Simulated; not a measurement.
This session for an active-space calculation of GeH5N, SMILES [NH2][GeH3] with the program, Python API holds a mistake.

Contents of `geh5n.xyz`:
```text
7

N    -0.07180   -1.24910   -0.12600
Ge    0.15550    0.63600   -0.14810
H     0.31210   -1.57210    0.70730
H    -1.07230   -1.34060   -0.01510
H    -0.57250    1.25860   -1.37780
H    -0.39430    1.26710    1.16360
H     1.70470    0.93220   -0.24960
```

Run as a notebook:

**Cell 1**
```python
import dft as az
```

**Cell 2**
```python
params = {
    "basis_set": "def2-SVP",
}

system = az.Crystal.molecule_from_extxyz("geh5n.xyz")

base = (
    system.calculation()
    .basis(gaussian=params["basis_set"])
    .correlation(active_electrons=2, active_orbitals=3)
)
for method in [None, "sc_nevpt2"]:
    rep = (base if method is None else base.correlation(method)).run(threads=1).report
    space = rep["configurations"]
    state = space["states"][0]
    print(method or "casscf", f"total {rep['total_energy'] / 27.211386246:.6f} Ha, active-space state {state['energy']['hartree']:.6f} Ha, mean field {rep['reference_energy_ev'] / 27.211386246:.6f} Ha")
    print("  determinants", state["n_determinants"], " natural occupations", [round(n, 3) for n in space["natural_occupations"]])
print("effectively unpaired electrons, sum of min(n, 2 - n):", round(sum(min(n, 2 - n) for n in space["natural_occupations"]), 3))
```
Output:
```text
Traceback (most recent call last):
  File "<cell 2>", line 16, in <module>
    print(method or "casscf", f"total {rep['total_energy'] / 27.211386246:.6f} Ha, active-space state {state['energy']['hartree']:.6f} Ha, mean field {rep['reference_energy_ev'] / 27.211386246:.6f} Ha")
                                       ~~~^^^^^^^^^^^^^^^^
KeyError: 'total_energy'
```

Why does it end like this?

The fault: the report has no such key (the free energy stands under free_energy_ev). Mended:

```diff
--- before
+++ after
@@
     state = space["states"][0]
-    print(method or "casscf", f"total {rep['total_energy'] / 27.211386246:.6f} Ha, active-space state {state['energy']['hartree']:.6f} Ha, mean field {rep['reference_energy_ev'] / 27.211386246:.6f} Ha")
+    print(method or "casscf", f"total {rep['free_energy_ev'] / 27.211386246:.6f} Ha, active-space state {state['energy']['hartree']:.6f} Ha, mean field {rep['reference_energy_ev'] / 27.211386246:.6f} Ha")
     print("  determinants", state["n_determinants"], " natural occupations", [round(n, 3) for n in space["natural_occupations"]])
```

Notebook, run cell by cell (the value of a cell's last expression is shown):

(earlier cells as before)

In [2]:
```python
params = {
    "basis_set": "def2-SVP",
}

system = az.Crystal.molecule_from_extxyz("geh5n.xyz")

base = (
    system.calculation()
    .basis(gaussian=params["basis_set"])
    .correlation(active_electrons=2, active_orbitals=3)
)
for method in [None, "sc_nevpt2"]:
    rep = (base if method is None else base.correlation(method)).run(threads=1).report
    space = rep["configurations"]
    state = space["states"][0]
    print(method or "casscf", f"total {rep['free_energy_ev'] / 27.211386246:.6f} Ha, active-space state {state['energy']['hartree']:.6f} Ha, mean field {rep['reference_energy_ev'] / 27.211386246:.6f} Ha")
    print("  determinants", state["n_determinants"], " natural occupations", [round(n, 3) for n in space["natural_occupations"]])
print("effectively unpaired electrons, sum of min(n, 2 - n):", round(sum(min(n, 2 - n) for n in space["natural_occupations"]), 3))
```
```text
casscf total -2132.429944 Ha, active-space state -2132.429944 Ha, mean field -2132.410266 Ha
  determinants 9  natural occupations [1.975, 0.024, 0.002]
sc_nevpt2 total -2132.824793 Ha, active-space state -2132.429930 Ha, mean field -2132.410266 Ha
  determinants 9  natural occupations [1.975, 0.024, 0.002]
effectively unpaired electrons, sum of min(n, 2 - n): 0.051
```

Caveats:
- Total energies depend on the basis set; only differences at equal settings carry meaning.
- The geometry is a force-field or estimated start, not a minimum of this method, and the basis set is short of its limit. The active space starts as a window about the frontier orbitals and is then optimised, not chosen by chemistry.
- The whole script took 15 s on 1 thread of Intel(R) Xeon(R) Platinum 8488C (Sapphire Rapids) (shared host), peak memory 0.22 GiB.

(Lines on the test bed's own set-up are left out of the output.)
